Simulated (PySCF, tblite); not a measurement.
# C₄H₉BrSi: geometry, infrared bands and NMR shifts

Aim: predict the infrared bands and NMR shifts of C₄H₉BrSi (`C/C=C(\Br)C[SiH3]`).

The runs use tblite 0.8.0 and PySCF 2.14.0, with density-fitted response routines of our own; the level of theory stands in each step. All values are computed, except where a source is named. Atoms are numbered from 0 throughout.

### Step 1. The starting structure

15 atoms, charge 0, multiplicity 1; geometry from: force field or distance geometry start.

Bonds of the start (Å): C0–C1 1.51, C1–C2 1.34, C2–Br3 1.86, C2–C4 1.52, C4–Si5 1.87, C0–H6 1.10, C0–H7 1.09, C0–H8 1.09, C1–H9 1.07, C4–H10 1.10, C4–H11 1.10, Si5–H12 1.50, Si5–H13 1.48, Si5–H14 1.50.

### Step 2. Optimising the geometry with GFN2-xTB

What the job is given:

```
{"job": {"kind": "relax", "xc": "GFN2-xTB", "basis": "xTB"}, "charge": 0, "multiplicity": 1}
C      2.590900     0.406100     0.489900
C      1.274200     0.181300    -0.217000
C      0.233900    -0.547400     0.221100
Br     0.204800    -1.490700     1.826000
C     -1.021800    -0.716200    -0.617500
Si    -2.485300     0.355400    -0.151800
H      2.739100     1.487100     0.621900
H      2.654300    -0.057200     1.478100
H      3.406500     0.018400    -0.121900
H      1.204300     0.669000    -1.171500
H     -1.332300    -1.769200    -0.620200
H     -0.787900    -0.498200    -1.672500
H     -2.956600     0.055900     1.237400
H     -3.602800     0.108700    -1.089300
H     -2.125500     1.805000    -0.234700
```

On the command line:

```console
> OMP_NUM_THREADS=1 python probes_run.py task.json out
```

This one command runs all jobs of the session in turn.

What it wrote:

```text
step      E/eV     max force
  0    -515.33448    1.941
  1    -515.42545    0.797
  2    -515.44628    0.521
  3    -515.45328    0.240
  4    -515.45719    0.193
  5    -515.46041    0.178
  6    -515.46286    0.216
  7    -515.46545    0.149
  8    -515.46772    0.196
  9    -515.47042    0.175
 10    -515.47347    0.226
 11    -515.47644    0.215
 12    -515.47865    0.133
 13    -515.47999    0.116
 14    -515.48083    0.079
 15    -515.48154    0.085
 16    -515.48228    0.075
 17    -515.48311    0.098
 18    -515.48397    0.078
 19    -515.48478    0.069
 20    -515.48557    0.072
 21    -515.48640    0.076
 22    -515.48720    0.073
 23    -515.48784    0.052
 24    -515.48835    0.062
 25    -515.48886    0.058
 26    -515.48943    0.059
 27    -515.48996    0.056
 28    -515.49038    0.052
 29    -515.49073    0.054
 30    -515.49108    0.046
 31    -515.49141    0.047
 32    -515.49169    0.042
 33    -515.49195    0.047
 34    -515.49225    0.054
 35    -515.49256    0.041
 36    -515.49278    0.034
 37    -515.49292    0.029
 38    -515.49302    0.026
 39    -515.49313    0.023
 40    -515.49322    0.019
 41    -515.49329    0.021
 42    -515.49336    0.025
 43    -515.49344    0.027
 44    -515.49351    0.018
 45    -515.49355    0.008
```

The steps of the relaxation: (not every step is listed)

```csv
step,energy from step 0 (eV),largest force (eV/Å)
0,0.0000,1.9408
1,-0.0910,0.7965
2,-0.1118,0.5211
3,-0.1188,0.2396
4,-0.1227,0.1929
5,-0.1259,0.1780
6,-0.1284,0.2160
7,-0.1310,0.1492
8,-0.1332,0.1965
11,-0.1420,0.2152
14,-0.1463,0.0791
17,-0.1486,0.0977
20,-0.1511,0.0716
23,-0.1534,0.0517
26,-0.1549,0.0587
29,-0.1562,0.0539
32,-0.1572,0.0421
35,-0.1581,0.0414
38,-0.1585,0.0256
40,-0.1587,0.0189
41,-0.1588,0.0212
42,-0.1589,0.0252
43,-0.1590,0.0269
44,-0.1590,0.0178
45,-0.1591,0.0083
```

Close pairs (by a distance rule), those that changed most:

| bond | before (Å) | after (Å) | change (Å) |
| --- | --- | --- | --- |
| C2–Br3 | 1.862 | 1.921 | +0.059 |
| C4–Si5 | 1.873 | 1.918 | +0.045 |
| Si5–H12 | 1.497 | 1.460 | -0.037 |
| C2–C4 | 1.519 | 1.484 | -0.036 |
| Si5–H14 | 1.496 | 1.464 | -0.032 |
| C0–C1 | 1.511 | 1.489 | -0.022 |
| C1–C2 | 1.344 | 1.325 | -0.019 |
| Si5–H13 | 1.479 | 1.463 | -0.017 |

The next job starts from the end point, and lists it.

### Step 3. Vibrational analysis with GFN2-xTB

What the job is given:

```
{"job": {"kind": "ir", "xc": "GFN2-xTB", "basis": "xTB"}, "charge": 0, "multiplicity": 1}
C      2.523538     0.420020     0.511983
C      1.284349     0.157708    -0.271652
C      0.218970    -0.536916     0.098970
Br     0.132827    -1.340740     1.841199
C     -1.012780    -0.739264    -0.702666
Si    -2.452637     0.367873    -0.086206
H      2.650821     1.493165     0.658255
H      2.493821    -0.063398     1.484976
H      3.394199     0.055718    -0.033801
H      1.262779     0.589560    -1.265644
H     -1.321798    -1.784563    -0.651100
H     -0.797645    -0.512923    -1.748300
H     -2.799471     0.010462     1.286157
H     -3.581832     0.133334    -0.985679
H     -1.999554     1.757954    -0.158404
```

What it wrote:

```text
mode    cm-1     km/mol
  1      42.6      0.47
  2      99.1      0.30
  3     102.7      0.11
  4     119.1      0.29
  5     202.9      1.87
  6     246.9      1.53
  7     304.2      1.67
  8     449.9      2.51
  9     464.0      6.09
 10     492.8     14.38
 11     516.9     34.23
 12     599.4     31.77
 13     728.0     11.67
 14     761.2     90.94
 15     779.3    206.40
 16     788.1    328.33
 17     795.0    138.35
 18     809.6     62.00
 19     946.5     56.08
 20    1032.5      1.98
 21    1087.2      8.66
 22    1130.0     58.39
 23    1153.5      8.25
 24    1209.2     51.09
 25    1280.3     19.72
 26    1407.9     12.93
 27    1459.1      5.36
 28    1468.4      1.79
 29    1481.4      2.44
 30    1714.6     17.76
 31    2270.1    212.87
 32    2279.6    376.28
 33    2305.8    233.35
 34    2971.5     35.78
 35    2980.7     11.20
 36    2990.9     17.11
 37    3007.7     24.24
 38    3034.8     10.30
 39    3052.0     48.69
```

The strongest bands and the atoms that carry them (share of the mass-weighted mode):

```csv
cm⁻¹,km/mol,atoms
761,90.9,"H13 42 %, H14 35 %"
779,206.4,"H12 47 %, H14 36 %"
788,328.3,"H12 40 %, H13 30 %, H14 19 %"
795,138.3,"H11 20 %, C4 20 %, H9 14 %, H10 14 %"
810,62.0,H9 58 %
2270,212.9,H14 93 %
2280,376.3,H13 93 %
2306,233.3,H12 97 %
```

### Step 4. Shielding tensors: PBE0/pcSseg-1

Same as in step 3 but for these lines:

```diff
@@ -1,2 +1,2 @@
-{"job": {"kind": "ir", "xc": "GFN2-xTB", "basis": "xTB"}, "charge": 0, "multiplicity": 1}
+{"job": {"kind": "nmr", "xc": "PBE0", "basis": "pcSseg-1"}, "charge": 0, "multiplicity": 1}
 C      2.523538     0.420020     0.511983
```

Level: GIAO PBE0/pcSseg-1 NMR shielding, non-relativistic, gas phase.

What it wrote:

```text
coarse grid: 56712 points
cycle   1  E = -3020.5044854051  dE = -7.558e-01  |g| = 7.645e-01  |ddm| = 3.588e+00
cycle   2  E = -3020.4959017249  dE =  8.584e-03  |g| = 5.405e-01  |ddm| = 6.573e-01
cycle   3  E = -3020.5349196459  dE = -3.902e-02  |g| = 2.106e-01  |ddm| = 5.482e-01
cycle   4  E = -3020.5453351925  dE = -1.042e-02  |g| = 6.527e-02  |ddm| = 2.343e-01
cycle   5  E = -3020.5462819921  dE = -9.468e-04  |g| = 1.401e-02  |ddm| = 6.305e-02
cycle   6  E = -3020.5463360139  dE = -5.402e-05  |g| = 3.376e-03  |ddm| = 2.002e-02
cycle   7  E = -3020.5463389822  dE = -2.968e-06  |g| = 1.053e-03  |ddm| = 4.750e-03
final grid: 118184 points
cycle   8  E = -3020.5462883865  dE =  8.042e-08  |g| = 1.279e-03  |ddm| = 2.623e-03
cycle   9  E = -3020.5462880972  dE =  2.893e-07  |g| = 1.664e-03  |ddm| = 2.731e-03
cycle  10  E = -3020.5462887715  dE = -6.742e-07  |g| = 1.108e-04  |ddm| = 1.666e-03
cycle  11  E = -3020.5462887750  dE = -3.582e-09  |g| = 1.534e-05  |ddm| = 1.413e-04
cycle  12  E = -3020.5462887751  dE = -4.093e-11  |g| = 7.184e-06  |ddm| = 1.988e-05
converged SCF energy = -3020.5462887751

GIAO shielding tensors (ppm)
atom      isotropic    diamagn.    paramagn.     s11        s22        s33       span
  0 C      166.118     246.616     -80.498    154.689    158.757    184.908     30.219
  1 C       57.469     255.198    -197.729    -47.320     77.867    141.862    189.182
  2 C       40.598     257.859    -217.261    -52.612     82.346     92.059    144.671
  3 Br    2097.570    3124.150   -1026.580   1581.427   1937.010   2774.275   1192.848
  4 C      158.251     250.033     -91.781    133.786    146.794    194.174     60.389
  5 Si     415.673     879.092    -463.419    377.913    408.611    460.496     82.582
  6 H       29.909      28.409       1.500     25.666     27.168     36.893     11.227
  7 H       29.222      30.167      -0.945     23.506     30.908     33.252      9.746
  8 H       29.868      27.400       2.468     25.553     26.975     37.077     11.524
  9 H       25.765      33.830      -8.065     22.980     24.598     29.717      6.737
 10 H       29.593      30.018      -0.425     25.019     29.039     34.721      9.702
 11 H       29.491      31.541      -2.049     24.805     28.129     35.540     10.735
 12 H       27.322      28.786      -1.463     22.842     28.191     30.934      8.091
 13 H       27.802      28.379      -0.578     24.510     25.068     33.827      9.316
 14 H       28.012      29.039      -1.028     24.627     26.589     32.818      8.191
```

Run time: 48 s. Hardware: 1 thread of Arm Neoverse N1, shared host; peak memory 0.76 GiB.

The references, computed at this level on geometries of the same kind, shield at (ppm): 1H TMS 31.72, 13C TMS 186.9, 29Si TMS 349.2, 79Br HBr 2622. Their shielding less the atom's gives the shift. The references are single molecules in the gas phase. Atoms listed in one row are averaged.

```csv
atoms,environment,σ (ppm),δ (ppm),δ scaled to CDCl3
C2,fully substituted alkene carbon,40.6,146.3,126.1
C1,alkene CH,57.5,129.5,124.4
C4,allylic sp3 CH2 bonded to Si,158.3,28.7,26.1
C0,allylic methyl carbon,166.1,20.8,18.4
H9,hydrogen on an alkene CH,25.76,5.95,5.72
"H12, H13, H14",hydrogen on a silicon bonded to C,27.71,4.01,–
"H10, H11",hydrogen on an allylic sp3 CH2 bonded to Si,29.54,2.17,2.16
"H6, H7, H8",hydrogen on an allylic methyl carbon,29.67,2.05,2.04
Br3,bromine bonded to C,2098,524,–
Si5,"silicon bonded to C, 3 H",415.7,-66.5,–
```

The scaled column applies a straight-line fit of computed shieldings to shifts measured in CDCl3, with any fitted terms for Cl, Br or S neighbours (root-mean-square error 0.16 ppm for H, 1.9 ppm for C).

The run also stored atomic charges by several schemes (e):

```csv
atoms,Mulliken,IAO,Hirshfeld,ESP fit
C0,-0.19,-0.43,-0.12,-0.43
C1,-0.13,-0.16,-0.06,0.07
C2,-0.27,-0.05,0.00,-0.19
Br3,-0.13,-0.03,0.00,-0.03
C4,-0.37,-0.53,-0.16,-0.37
Si5,0.52,0.61,0.31,0.44
```

Mayer bond orders: C0–C1 1.07, C1–C2 1.82, C2–Br3 1.05, C2–C4 1.02, C4–Si5 0.88.

### Step 5. Summary of results

```
                                                              quantity                         value
                             strongest single infrared mode (GFN2-xTB)         2280 cm⁻¹, 376 km/mol
                                          zero-point energy (GFN2-xTB)                 69.4 kcal/mol
                                13C shifts against TMS (PBE0/pcSseg-1)  146.3, 129.5, 28.7, 20.8 ppm
1H shifts against TMS (PBE0/pcSseg-1, means over atoms taken as alike)    5.95, 4.01, 2.17, 2.05 ppm
                               79Br shifts against HBr (PBE0/pcSseg-1)                       524 ppm
                               29Si shifts against TMS (PBE0/pcSseg-1)                     -66.5 ppm
```

What this shows: Over 45 steps the energy fell by 0.159 eV; of the close pairs, C2–Br3 changed most, 1.862 to 1.921 Å. All 39 modes are real, so the xTB geometry is a minimum. The strongest single mode, at 2280 cm⁻¹, moves mainly H13. Unscaled tight-binding wavenumbers are off by several per cent, some by more. Its intensities can rank the bands wrongly. C2 stands next to heavy halogen, whose spin-orbit shielding this run leaves out, so the computed shift lies too far downfield, most of all for carbon beside Br or I. The most deshielded hydrogen is H9 (hydrogen on an alkene CH), at 5.95 ppm: a vinylic proton, deshielded by the sp2 carbon and the C=C anisotropy. At PBE0/pcSseg-1: The largest span, 1193 ppm, is at Br3, where the paramagnetic term is -1027 ppm. Spin-orbit coupling is left out, which matters for shieldings and couplings at and beside the heavy atoms.
